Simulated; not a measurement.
# BaGaGeH: one candidate structure, part 2 of 4

Where does BaGaGeH go from the start given, LaNiPO type (P4/nmm, No. 129)?

DFT PBEsol, scalar-relativistic, plane waves, PAW.

### Step 3. A loose first relaxation

File input.yaml:

```yaml
crystal:
  lattice:
    - [4.4380123671, 0.0, 0.0]
    - [0.0, 4.4380123671, 0.0]
    - [0.0, 0.0, 8.884580256]
  atoms:
    - { symbol: Ba, position: [0.0, 0.0, 0.5] }
    - { symbol: Ba, position: [0.5, 0.5, 0.5] }
    - { symbol: Ga, position: [0.5, 0.0, 0.1531] }
    - { symbol: Ga, position: [0.0, 0.5, 0.8469] }
    - { symbol: Ge, position: [0.5, 0.0, 0.626] }
    - { symbol: Ge, position: [0.0, 0.5, 0.374] }
    - { symbol: H, position: [0.0, 0.0, 0.0] }
    - { symbol: H, position: [0.5, 0.5, 0.0] }
basis:
  ecutwfc: 420
kpoints:
  mp_grid: { grid: [4, 4, 2] }
hamiltonian:
  xc: pbesol
scf:
  occupations: { method: gaussian, width: 0.1 }
  lower_state_search: "off"
output:
  forces: true
  stress: true
  eigenvalues: true
relax:
  adjacent_minimum: "off"
  f_tol: 0.04
  max_steps: 70
  cell: { stress_tol: 0.4 }
```

Started as:

```bash
> dft run input.yaml --threads 1 --pin off --max-ram 2560MiB --backend cpu --events-out ev --progress --plain --runs-dir out
```

What it wrote:

```text
Warning: RAYON_NUM_THREADS=1 ignored (pool sized by the plan → 1); use --threads N
Engine: dft, aarch64-unknown-linux-gnu
Pseudopotentials: kind: paw
Pseudopotential: Ba, paw, valence charge 10, recommended cutoff 420 eV (normal), Ba.paw
Pseudopotential: Ga, paw, valence charge 13, recommended cutoff 420 eV (normal), Ga.paw
Pseudopotential: Ge, paw, valence charge 14, recommended cutoff 420 eV (normal), Ge.paw
Pseudopotential: H, paw, valence charge 1, recommended cutoff 420 eV (normal), H.paw
Functional definition: PBEsol
  exchange = pbesol_x
  correlation = pbesol_c
Crystal: 8 atoms, lattice volume = 174.990 Å³
Basis set: ecut = 420 eV, 3429 PW (Γ), exchange–correlation on 60×60×120 points (8 copies of the dense FFT grid, shifted against one another)
Bands: 46, of which v1, the nominal top of the filled ones, is band 38 counted from 1 (37 counted from 0)
Symmetry: 16 space group operations
Space group: P4/nmm (ITA 129), of the structure as read, at distance tolerance 5.6e-5 Å
k-points: 12 of 32
Non-local potential: Ba, projectors of the file, l = 0: 3, l = 1: 2, l = 2: 2, l = 3: 2
Non-local potential: Ga, projectors of the file, l = 0: 2, l = 1: 2, l = 2: 3, l = 3: 1
Non-local potential: Ge, projectors of the file, l = 0: 2, l = 1: 2, l = 2: 3, l = 3: 1
Non-local potential: H, projectors of the file, l = 0: 2, l = 1: 1
PAW form: soft (Blöchl's): semilocal exchange-correlation on the pseudo side does not see the compensation charge
PAW frozen core: Ba, regenerated for the run's functional, and the local potential with it (the file was generated under x = pbe(κ = 0.804, μ = 0.2195149727645171), c = pbe(β = 0.06672455060314922))
PAW frozen core: Ga, regenerated for the run's functional, and the local potential with it (the file was generated under x = pbe(κ = 0.804, μ = 0.2195149727645171), c = pbe(β = 0.06672455060314922))
PAW frozen core: Ge, regenerated for the run's functional, and the local potential with it (the file was generated under x = pbe(κ = 0.804, μ = 0.2195149727645171), c = pbe(β = 0.06672455060314922))
PAW one-centre angular grid: Ba, 194 points (default); XC on 64 Gauss nodes
PAW one-centre angular grid: Ga, 590 points (default); XC on 64 Gauss nodes
PAW one-centre angular grid: Ge, 590 points (default); XC on 64 Gauss nodes
PAW one-centre angular grid: H, 110 points (default); XC on 64 Gauss nodes
Initial density: superposition of atomic densities (neutral atoms: chi_scale 0, normalization atom), corrected by the library's trained network
Initial wavefunctions: pseudopotential atomic-orbital guess
Functional: x = pbesol(κ = 0.804, μ = 0.12345679012345678), c = pbesol(β = 0.046)
SCF iter   1: F=—  HF=-27735.902598 eV  |F-HF|=—  |Δ(HF+E_count)|=         —  Δρ=6.84e-3  dr2=1.75e-1  ethr=1.77e-3  ⟨swp⟩=8.4  Hψ=2708  notcnv=0
preconditioner: auto → LDOS  [insulator: Δε(μ)=0.146 eV  Ē_g=12.075 eV  σ=0.100 eV  W_gap=0.70  n_scr=38 (ndim 8)  ℏωp=20.2 eV  f_vac=0.029  D(μ)=3.59/eV (n_scr^D=16)  ε∞_Penn≈3.8  β→1.0]
SCF iter   2: F=—  HF=-27735.873988 eV  |F-HF|=—  |Δ(HF+E_count)|=   2.86e-2  Δρ=2.55e-3  dr2=1.62e-2  ethr=2.30e-4  ⟨swp⟩=3.4  Hψ=1162  notcnv=0  defer=27
SCF iter   3: F=—  HF=-27735.873144 eV  |F-HF|=—  |Δ(HF+E_count)|=   8.45e-4  Δρ=1.84e-3  dr2=1.17e-2  ethr=2.14e-5  ⟨swp⟩=2.0  Hψ=993  notcnv=0  defer=27
SCF iter   4: F=—  HF=-27735.868848 eV  |F-HF|=—  |Δ(HF+E_count)|=   4.30e-3  Δρ=4.96e-4  dr2=6.67e-4  ethr=1.54e-5  ⟨swp⟩=2.1  Hψ=838  notcnv=0  defer=27
SCF iter   5: F=—  HF=-27735.868699 eV  |F-HF|=—  |Δ(HF+E_count)|=   1.49e-4  Δρ=1.70e-4  dr2=6.33e-5  ethr=8.78e-7  ⟨swp⟩=2.0  Hψ=824  notcnv=0  defer=27
SCF iter   6: F=—  HF=-27735.868687 eV  |F-HF|=—  |Δ(HF+E_count)|=   1.19e-5  Δρ=3.94e-5  dr2=6.33e-6  ethr=8.33e-8  ⟨swp⟩=2.4  Hψ=992  notcnv=0  defer=27
SCF iter   7: F=—  HF=-27735.868687 eV  |F-HF|=—  |Δ(HF+E_count)|=   4.70e-8  Δρ=1.59e-5  dr2=1.06e-6  ethr=8.33e-9  ⟨swp⟩=2.0  Hψ=956  notcnv=0  defer=27
SCF iter   8: F=-27735.868687 eV  HF=-27735.868687 eV  |F-HF|=6.05e-8  |Δ(HF+E_count)|=   6.15e-8  Δρ=5.92e-6  dr2=9.16e-8  ethr=1.32e-10  ⟨swp⟩=9.8  Hψ=3092  notcnv=0
SCF 1 converged in 8 iterations: F = -27735.868687 eV  dr2 = 9.16e-8
relax step   1: F+E_penalty+E_count = -27735.86868657 eV  Δ(F+E_penalty+E_count) = +0.000e0 eV  max|allowed force component| = 7.952e0 eV/Å  Δτ_max = 0.0000 Å  P = +23.901 GPa  Ω = 174.990 Å³  (8 SCF iters, dr2 threshold 1.00e-7 eV, accepted)
Crystal: 8 atoms, lattice volume = 185.702 Å³
Basis set: ecut = 420 eV, 3645 PW (Γ), exchange–correlation on 60×60×120 points (8 copies of the dense FFT grid, shifted against one another)
Initial density: handed on by an earlier stage of this run
Initial wavefunctions: those handed on with the density
iter 1 solved again at ethr=7.04e-4 eV; its pass at ethr=3.10e-3 eV (dr2=5.35e-1 eV) is discarded
SCF iter   1: F=—  HF=-27739.997950 eV  |F-HF|=—  |Δ(HF+E_count)|=         —  Δρ=1.26e-2  dr2=5.25e-1  ethr=7.04e-4  ⟨swp⟩=1.0  Hψ=2793  notcnv=0
preconditioner: auto → LDOS  [metal: Δε(μ)=0.026 eV  Ē_g=12.043 eV  σ=0.100 eV  W_gap=0.15  n_scr=38 (ndim 8)  ℏωp=19.6 eV  f_vac=0.014  D(μ)=4.68/eV (n_scr^D=38)  β→1.0]
SCF iter   2: F=—  HF=-27739.893886 eV  |F-HF|=—  |Δ(HF+E_count)|=   1.04e-1  Δρ=4.28e-3  dr2=6.12e-2  ethr=6.91e-4  ⟨swp⟩=2.9  Hψ=1082  notcnv=0
SCF iter   3: F=—  HF=-27739.883774 eV  |F-HF|=—  |Δ(HF+E_count)|=   1.01e-2  Δρ=2.24e-3  dr2=1.07e-2  ethr=8.05e-5  ⟨swp⟩=2.0  Hψ=1111  notcnv=0  defer=15
SCF iter   4: F=—  HF=-27739.879703 eV  |F-HF|=—  |Δ(HF+E_count)|=   4.07e-3  Δρ=8.46e-4  dr2=1.75e-3  ethr=1.41e-5  ⟨swp⟩=2.0  Hψ=997  notcnv=0  defer=15
SCF iter   5: F=—  HF=-27739.878844 eV  |F-HF|=—  |Δ(HF+E_count)|=   8.58e-4  Δρ=2.73e-4  dr2=4.33e-4  ethr=2.31e-6  ⟨swp⟩=2.0  Hψ=829  notcnv=0  defer=15
SCF iter   6: F=—  HF=-27739.878797 eV  |F-HF|=—  |Δ(HF+E_count)|=   4.70e-5  Δρ=6.76e-5  dr2=1.14e-5  ethr=5.69e-7  ⟨swp⟩=2.0  Hψ=853  notcnv=0  defer=15
SCF iter   7: F=-27739.878803 eV  HF=-27739.878804 eV  |F-HF|=1.13e-7  |Δ(HF+E_count)|=   6.31e-6  Δρ=1.81e-5  dr2=4.38e-7  ethr=1.05e-9  ⟨swp⟩=9.8  Hψ=3510  notcnv=0
SCF 2 converged in 7 iterations: F = -27739.878803 eV  dr2 = 4.38e-7
relax step   2: F+E_penalty+E_count = -27739.87880346 eV  Δ(F+E_penalty+E_count) = -4.010e0 eV  max|allowed force component| = 5.080e0 eV/Å  Δτ_max = 0.1950 Å  P = +12.773 GPa  Ω = 185.702 Å³  energy of the carried Pulay correction = -2.166e-3 eV  (7 SCF iters, dr2 threshold 8.00e-7 eV, accepted)
Crystal: 8 atoms, lattice volume = 192.158 Å³
Basis set: ecut = 420 eV, 3767 PW (Γ), exchange–correlation on 60×60×120 points (8 copies of the dense FFT grid, shifted against one another)
iter 1 solved again at ethr=6.22e-4 eV; its pass at ethr=3.10e-3 eV (dr2=4.73e-1 eV) is discarded
SCF iter   1: F=—  HF=-27742.147372 eV  |F-HF|=—  |Δ(HF+E_count)|=         —  Δρ=1.15e-2  dr2=4.56e-1  ethr=6.22e-4  ⟨swp⟩=1.1  Hψ=3059  notcnv=0
preconditioner: auto → Resta (q_TF=auto, 2.337 Å⁻¹)  ε∞=3.6  [insulator: Δε(μ)=0.117 eV  Ē_g=11.896 eV  σ=0.100 eV  W_gap=0.58  n_scr=38 (ndim 8)  ℏωp=19.3 eV  f_vac=0.000  D(μ)=4.38/eV (n_scr^D=28)  ε∞_Penn≈3.6]
SCF iter   2: F=—  HF=-27742.047967 eV  |F-HF|=—  |Δ(HF+E_count)|=   9.94e-2  Δρ=5.49e-3  dr2=5.07e-2  ethr=6.00e-4  ⟨swp⟩=3.2  Hψ=743  notcnv=0
preconditioner: auto → Kerker (q_TF=auto, 2.337 Å⁻¹)  [metal: Δε(μ)=0.049 eV  Ē_g=11.840 eV  σ=0.100 eV  W_gap=0.27  n_scr=38 (ndim 8)  ℏωp=19.3 eV  f_vac=0.000  D(μ)=5.29/eV (n_scr^D=38)]
SCF iter   3: F=—  HF=-27742.033105 eV  |F-HF|=—  |Δ(HF+E_count)|=   1.49e-2  Δρ=1.42e-3  dr2=9.96e-3  ethr=6.68e-5  ⟨swp⟩=2.0  Hψ=1042  notcnv=0
SCF iter   4: F=—  HF=-27742.032864 eV  |F-HF|=—  |Δ(HF+E_count)|=   2.41e-4  Δρ=7.84e-4  dr2=1.60e-3  ethr=1.31e-5  ⟨swp⟩=2.0  Hψ=945  notcnv=0  defer=1
SCF iter   5: F=—  HF=-27742.031966 eV  |F-HF|=—  |Δ(HF+E_count)|=   8.99e-4  Δρ=2.76e-4  dr2=3.92e-4  ethr=2.10e-6  ⟨swp⟩=2.0  Hψ=903  notcnv=0  defer=2
SCF iter   6: F=—  HF=-27742.031958 eV  |F-HF|=—  |Δ(HF+E_count)|=   8.27e-6  Δρ=9.88e-5  dr2=7.16e-5  ethr=5.16e-7  ⟨swp⟩=2.0  Hψ=653  notcnv=0  defer=2
SCF iter   7: F=—  HF=-27742.031953 eV  |F-HF|=—  |Δ(HF+E_count)|=   4.19e-6  Δρ=3.94e-5  dr2=4.56e-6  ethr=9.42e-8  ⟨swp⟩=2.3  Hψ=944  notcnv=0  defer=2
SCF iter   8: F=—  HF=-27742.031954 eV  |F-HF|=—  |Δ(HF+E_count)|=   2.20e-7  Δρ=2.57e-5  dr2=1.10e-6  ethr=1.05e-9  ⟨swp⟩=11.2  Hψ=3146  notcnv=0
SCF iter   9: F=-27742.031953 eV  HF=-27742.031953 eV  |F-HF|=6.22e-8  |Δ(HF+E_count)|=   9.31e-7  Δρ=6.81e-6  dr2=1.20e-7  ethr=1.05e-9  ⟨swp⟩=6.4  Hψ=2514  notcnv=0
SCF 3 converged in 9 iterations: F = -27742.031953 eV  dr2 = 1.20e-7
relax step   3: F+E_penalty+E_count = -27742.03195279 eV  Δ(F+E_penalty+E_count) = -2.153e0 eV  max|allowed force component| = 3.524e0 eV/Å  Δτ_max = 0.1947 Å  P = +6.793 GPa  Ω = 192.158 Å³  energy of the carried Pulay correction = -3.410e-3 eV  (9 SCF iters, dr2 threshold 8.00e-7 eV, accepted)
[... from here on, the SCF cycles and remarks between the steps are left out ...]
relax step   4: F+E_penalty+E_count = -27743.41700343 eV  Δ(F+E_penalty+E_count) = -1.385e0 eV  max|allowed force component| = 2.433e0 eV/Å  Δτ_max = 0.1947 Å  P = +2.611 GPa  Ω = 195.725 Å³  energy of the carried Pulay correction = -4.079e-3 eV  (7 SCF iters, dr2 threshold 8.00e-7 eV, accepted)
relax step   5: F+E_penalty+E_count = -27744.31045727 eV  Δ(F+E_penalty+E_count) = -8.935e-1 eV  max|allowed force component| = 1.689e0 eV/Å  Δτ_max = 0.1949 Å  P = +0.075 GPa  Ω = 194.937 Å³  energy of the carried Pulay correction = -3.932e-3 eV  (8 SCF iters, dr2 threshold 8.00e-7 eV, accepted)
relax step   6: F+E_penalty+E_count = -27745.11397956 eV  Δ(F+E_penalty+E_count) = -8.035e-1 eV  max|allowed force component| = 1.653e0 eV/Å  Δτ_max = 0.1902 Å  P = -1.456 GPa  Ω = 189.958 Å³  energy of the carried Pulay correction = -2.991e-3 eV  (8 SCF iters, dr2 threshold 8.00e-7 eV, accepted)
relax step   7: F+E_penalty+E_count = -27746.23314541 eV  Δ(F+E_penalty+E_count) = -1.119e0 eV  max|allowed force component| = 1.837e0 eV/Å  Δτ_max = 0.1958 Å  P = -2.872 GPa  Ω = 182.425 Å³  energy of the carried Pulay correction = -1.517e-3 eV  (8 SCF iters, dr2 threshold 8.00e-7 eV, accepted)
relax step   8: F+E_penalty+E_count = -27747.26020942 eV  Δ(F+E_penalty+E_count) = -1.027e0 eV  max|allowed force component| = 1.258e0 eV/Å  Δτ_max = 0.1949 Å  P = -2.902 GPa  Ω = 174.882 Å³  energy of the carried Pulay correction = +2.267e-5 eV  (9 SCF iters, dr2 threshold 8.00e-7 eV, accepted)
relax step   9: F+E_penalty+E_count = -27747.86170214 eV  Δ(F+E_penalty+E_count) = -6.015e-1 eV  max|allowed force component| = 7.913e-1 eV/Å  Δτ_max = 0.1883 Å  P = -0.459 GPa  Ω = 163.938 Å³  energy of the carried Pulay correction = +2.378e-3 eV  (8 SCF iters, dr2 threshold 8.00e-7 eV, accepted)
relax step  10: F+E_penalty+E_count = -27748.07065572 eV  Δ(F+E_penalty+E_count) = -2.090e-1 eV  max|allowed force component| = 5.028e-1 eV/Å  Δτ_max = 0.1958 Å  P = +0.187 GPa  Ω = 158.548 Å³  energy of the carried Pulay correction = +3.595e-3 eV  (7 SCF iters, dr2 threshold 8.00e-7 eV, accepted)
relax step  11: F+E_penalty+E_count = -27748.12729816 eV  Δ(F+E_penalty+E_count) = -5.664e-2 eV  max|allowed force component| = 3.199e-1 eV/Å  Δτ_max = 0.1351 Å  P = -0.145 GPa  Ω = 158.425 Å³  energy of the carried Pulay correction = +3.623e-3 eV  (8 SCF iters, dr2 threshold 8.00e-7 eV, accepted)
relax step  12: F+E_penalty+E_count = -27748.17410161 eV  Δ(F+E_penalty+E_count) = -4.680e-2 eV  max|allowed force component| = 1.922e-1 eV/Å  Δτ_max = 0.0863 Å  P = -0.495 GPa  Ω = 155.223 Å³  energy of the carried Pulay correction = +4.366e-3 eV  (8 SCF iters, dr2 threshold 8.00e-7 eV, accepted)
relax step  13: F+E_penalty+E_count = -27748.18667009 eV  Δ(F+E_penalty+E_count) = -1.257e-2 eV  max|allowed force component| = 6.457e-2 eV/Å  Δτ_max = 0.0244 Å  P = +0.036 GPa  Ω = 152.535 Å³  energy of the carried Pulay correction = +5.000e-3 eV  (6 SCF iters, dr2 threshold 8.00e-7 eV, accepted)
relax step  14: F+E_penalty+E_count = -27748.18901483 eV  Δ(F+E_penalty+E_count) = -2.345e-3 eV  max|allowed force component| = 2.408e-2 eV/Å  Δτ_max = 0.0168 Å  P = -0.018 GPa  Ω = 152.229 Å³  energy of the carried Pulay correction = +5.073e-3 eV  (8 SCF iters, dr2 threshold 2.61e-7 eV, accepted)
Basis set: ecut = 420 eV, 3017 PW (Γ), exchange–correlation on 64×64×108 points (8 copies of the dense FFT grid, shifted against one another)
Initial wavefunctions: pseudopotential atomic-orbital guess (no wavefunctions were taken with the density)
iter 1 solved again at ethr=3.14e-7 eV; its pass at ethr=3.10e-3 eV (dr2=2.39e-4 eV) is discarded
SCF iter   1: F=—  HF=-27748.186110 eV  |F-HF|=—  |Δ(HF+E_count)|=         —  Δρ=3.70e-4  dr2=9.51e-6  ethr=3.14e-7  ⟨swp⟩=3.0  Hψ=4056  notcnv=0
preconditioner: auto → Kerker (q_TF=auto, 2.430 Å⁻¹)  [metal: Δε(μ)=0.024 eV  Ē_g=16.174 eV  σ=0.100 eV  W_gap=0.13  n_scr=36 (ndim 8)  ℏωp=25.5 eV  f_vac=0.000  D(μ)=3.87/eV (n_scr^D=20)]
SCF iter   2: F=—  HF=-27748.186212 eV  |F-HF|=—  |Δ(HF+E_count)|=   1.02e-4  Δρ=2.01e-4  dr2=6.39e-6  ethr=1.25e-8  ⟨swp⟩=2.0  Hψ=885  notcnv=0
SCF iter   3: F=—  HF=-27748.186238 eV  |F-HF|=—  |Δ(HF+E_count)|=   2.58e-5  Δρ=4.79e-5  dr2=3.03e-7  ethr=8.41e-9  ⟨swp⟩=2.0  Hψ=809  notcnv=0
SCF iter   4: F=—  HF=-27748.186239 eV  |F-HF|=—  |Δ(HF+E_count)|=   1.16e-6  Δρ=7.29e-6  dr2=3.99e-8  ethr=3.99e-10  ⟨swp⟩=2.0  Hψ=932  notcnv=0
SCF iter   5: F=—  HF=-27748.186239 eV  |F-HF|=—  |Δ(HF+E_count)|=   3.47e-8  Δρ=2.81e-6  dr2=6.05e-9  ethr=5.25e-11  ⟨swp⟩=2.0  Hψ=982  notcnv=0
SCF iter   6: F=-27748.186239 eV  HF=-27748.186239 eV  |F-HF|=1.07e-9  |Δ(HF+E_count)|=   3.41e-9  Δρ=1.47e-6  dr2=7.33e-10  ethr=6.74e-12  ⟨swp⟩=4.7  Hψ=2066  notcnv=0
SCF 15 converged in 6 iterations: F = -27748.186239 eV  dr2 = 7.33e-10
relax step  15: F+E_penalty+E_count = -27748.18623910 eV  Δ(F+E_penalty+E_count) = +2.776e-3 eV  max|allowed force component| = 2.409e-2 eV/Å  Δτ_max = 0.0000 Å  P = -0.030 GPa  Ω = 152.229 Å³  stress off target by 7.88e-2 GPa  SCF on the basis re-selected at this cell (its energy is not comparable with the rows above)  (6 SCF iters)
basis re-selected at this cell: Δ(F+E_penalty+E_count) = +2.776e-3 eV, ΔP = -0.013 GPa vs the last step (what re-selecting the basis moved, of the pressure what is left beyond the Pulay correction that the steps carried, after the strain that the cell walked since its last selection, with what the two solves' SCF thresholds leave and, on support functions, any second-order correction that the steps lacked; it is no measure of the basis error at this ecutwfc). The dense FFT grid was sized anew with the basis: this SCF ran on 32×32×54 points, the steps before it on 30×30×60, so part of this shift can come from that change (see relax.cell in the input reference). This SCF's stress stands 7.88e-2 GPa from its target on what of the cell is left free (relax.cell.stress_tol is 4.00e-1 GPa) and its largest allowed force component is 2.41e-2 eV/Å (relax.f_tol is 4.00e-2 eV/Å): within both
SCF converged after 6 iterations
Free energy (F): -27748.186239 eV
Harris-Foulkes:  -27748.186239 eV  (|F-HF|=1.07e-9)
Internal energy: -27748.166904 eV  (E = F + TS)
E sigma→0 (E₀):  -27748.176571 eV
Entropy (-TS):   -0.019335 eV (-2.417 meV/atom)
Fermi energy:    10.316769 eV
--- Per-component energies (eV) ---
  E_band       = -358.063996
  E_kinetic    = 818.557425
  E_local      = -9414.424916  (includes V_loc(G=0)·N_el)
  E_nonlocal   = 1803.150390
  E_hartree    = 4241.528324
  E_xc         = -640.607477
  E_vxc        = -542.759919  (∫ρ·V_xc dr)
  E_paw        = -18128.948383  (= ΣΔE_a)
  E_vpaw       = -1505.643957  (= ΣTr[D̂ρ^β])
  E_aug_tail   = -0.000925  (compensation charges beyond the density's cutoff)
  E_ewald      = -6431.286037
  E_core_change = 3.864694  (= ΣΔE_core)
  E_smearing   = -0.019335  (= −TS)
  E_closure    = 0.000000  (closes the sum)
  Σ components = -27748.186239   (vs F -27748.186239, Δ=0.00e0)
--- Forces (eV/Å), atoms counted from 1 ---
  atom   1  Ba     0.00000000     0.00000000    -0.00000000
  atom   2  Ba     0.00000000     0.00000000     0.00000000
  atom   3  Ga     0.00000000     0.00000000     0.00885267
  atom   4  Ga     0.00000000     0.00000000    -0.00885267
  atom   5  Ge     0.00000000     0.00000000    -0.02408793
  atom   6  Ge     0.00000000     0.00000000     0.02408793
  atom   7  H      0.00000000     0.00000000     0.00000000
  atom   8  H      0.00000000     0.00000000    -0.00000000
  max |Σ_I F_I| component: 4.07e-20 eV/Å
--- Stress (GPa, compression-positive) ---
       -0.078834       0.000000       0.000000
        0.000000      -0.078834       0.000000
        0.000000       0.000000       0.066963
  P = ⅓ Tr σ = -0.0302 GPa (-0.302 kbar)
--- Band table (eV; the first three rows and the last of 12) ---
  k-point 0: bands = ["-18.4574", "-17.3511", "-14.1242", "-14.1234", "-14.1223", "-14.1220", "-14.0757", "-14.0757", "-14.0729", "-14.0723", "-14.0723", "-14.0703", "-4.7391", "-4.7391", "-4.4928", "-4.4821", "-4.4729", "-4.4710", "-4.4583", "-4.4534", "-4.4306", "-4.4306", "-4.3912", "-4.3912", "-3.8869", "-2.4883", "-1.8310", "-1.8310", "-0.4285", "2.8801", "5.1829", "6.1285", "7.4008", "7.5565", "7.7684", "8.3676", "8.3676", "8.9312", "8.9312", "9.9311", "10.2979", "12.1084", "13.2935", "13.8910", "13.8910", "14.3016"]
  k-point 1: bands = ["-18.4573", "-17.3511", "-14.1242", "-14.1242", "-14.1220", "-14.1215", "-14.0755", "-14.0755", "-14.0725", "-14.0725", "-14.0725", "-14.0707", "-4.7422", "-4.7422", "-4.4918", "-4.4907", "-4.4710", "-4.4646", "-4.4634", "-4.4583", "-4.4453", "-4.4453", "-4.3725", "-4.3725", "-3.9264", "-2.4888", "-1.8306", "-1.8306", "-0.0010", "2.1377", "4.9978", "5.7314", "7.7436", "7.7436", "7.8522", "8.2135", "9.4297", "9.9328", "10.1622", "10.4328", "10.4328", "10.6468", "12.2575", "12.2575", "12.4882", "13.2500"]
  k-point 2: bands = ["-18.3066", "-17.5252", "-14.1241", "-14.1227", "-14.1225", "-14.1219", "-14.0751", "-14.0751", "-14.0729", "-14.0728", "-14.0723", "-14.0704", "-4.5631", "-4.5267", "-4.4806", "-4.4733", "-4.4728", "-4.4682", "-4.4650", "-4.4592", "-4.4364", "-4.4324", "-4.3265", "-4.2781", "-3.6700", "-2.6779", "-2.4888", "-2.3894", "0.0356", "2.5988", "4.5728", "5.6239", "6.9819", "7.3313", "8.1319", "8.8255", "9.3485", "10.2738", "10.6426", "10.8779", "11.0376", "11.2935", "12.4365", "12.6017", "12.7824", "12.9013"]
  k-point 11: bands = ["-17.8948", "-17.8948", "-14.1241", "-14.1241", "-14.1205", "-14.1205", "-14.0769", "-14.0769", "-14.0711", "-14.0711", "-14.0708", "-14.0708", "-5.3729", "-5.3729", "-4.4927", "-4.4927", "-4.4701", "-4.4701", "-4.4588", "-4.4588", "-4.4410", "-4.4410", "-4.4263", "-4.4263", "-3.0652", "-3.0652", "-1.4079", "-1.4079", "1.8912", "1.8912", "4.8157", "4.8157", "5.6121", "5.6121", "7.7708", "7.7708", "7.9954", "7.9954", "11.3798", "11.3798", "12.6590", "12.6590", "13.8740", "13.8740", "14.3039", "14.3039"]
--- Relaxed structure (14 steps of the walk, 14 accepted, 1 SCFs on fresh bases) ---
  F+E_penalty+E_count = -27748.18623910 eV   max|allowed force component| = 2.409e-2 eV/Å   (the final SCF, on the basis selected at the relaxed cell)
  cell:  # Å, volume = 152.2290 Å³
    - [4.4937228734381325, -4.202332163776066e-34, 0.0]
    - [-2.674211376948405e-34, 4.4937228734381325, 0.0]
    - [0.0, 0.0, 7.538498437042673]
  atoms:
    - { symbol: Ba, position: [-1.5101537550677712e-35, -6.6482257743051934e-37, 0.4999999999999999] }
    - { symbol: Ba, position: [0.5, 0.5, 0.4999999999999999] }
    - { symbol: Ga, position: [0.5, 7.577917904496862e-36, 0.15606311236798115] }
    - { symbol: Ga, position: [6.42308665445813e-37, 0.5, 0.8439368876320186] }
    - { symbol: Ge, position: [0.5, -5.1993893207016506e-36, 0.8311955684502684] }
    - { symbol: Ge, position: [9.107539571692588e-36, 0.5, 0.1688044315497314] }
    - { symbol: H, position: [2.3781312794661027e-35, -5.496043219794134e-36, 4.7418917179592614e-36] }
    - { symbol: H, position: [0.5, 0.5, -6.774131025656088e-37] }
```

Run time: 2.5 min. Hardware: 1 thread of Arm Neoverse V1, shared host; peak memory 0.47 GiB.

Step by step:

```
step  E - E(step 1) (eV/cell)  largest force component (eV/Å)  pressure (GPa)  volume (Å³)
   1                   0.0000                          7.9524           23.90       174.99
   2                  -4.0101                          5.0798           12.77       185.70
   3                  -6.1633                          3.5244            6.79       192.16
   4                  -7.5483                          2.4332            2.61       195.73
   5                  -8.4418                          1.6893            0.08       194.94
   6                  -9.2453                          1.6533           -1.46       189.96
   7                 -10.3645                          1.8375           -2.87       182.43
   8                 -11.3915                          1.2577           -2.90       174.88
   9                 -11.9930                          0.7913           -0.46       163.94
  10                 -12.2020                          0.5028            0.19       158.55
  11                 -12.2586                          0.3199           -0.15       158.43
  12                 -12.3054                          0.1922           -0.49       155.22
  13                 -12.3180                          0.0646            0.04       152.53
  14                 -12.3203                          0.0241           -0.02       152.23
  15                 -12.3176                          0.0241           -0.03       152.23
```

Step 1 is the start. Step 15 repeats the geometry before it on a plane-wave basis chosen anew for that cell, so its energy need not be comparable with the rows above.

|  | before | after | change |
| --- | --- | --- | --- |
| a (Å) | 4.438 | 4.494 | +1.3 % |
| b (Å) | 4.438 | 4.494 | +1.3 % |
| c (Å) | 8.885 | 7.538 | -15.2 % |
| volume (Å³/atom) | 21.87 | 19.03 | -13.0 % |
| shortest distance (Å) | 2.485 | 2.449 | -1.5 % |
| space group (0.01 Å) | P4/nmm | P4/nmm | same |

The run keeps the 16 symmetry operations of the start, so it could not have lowered the symmetry.

(Continued in part 3 of 4.)
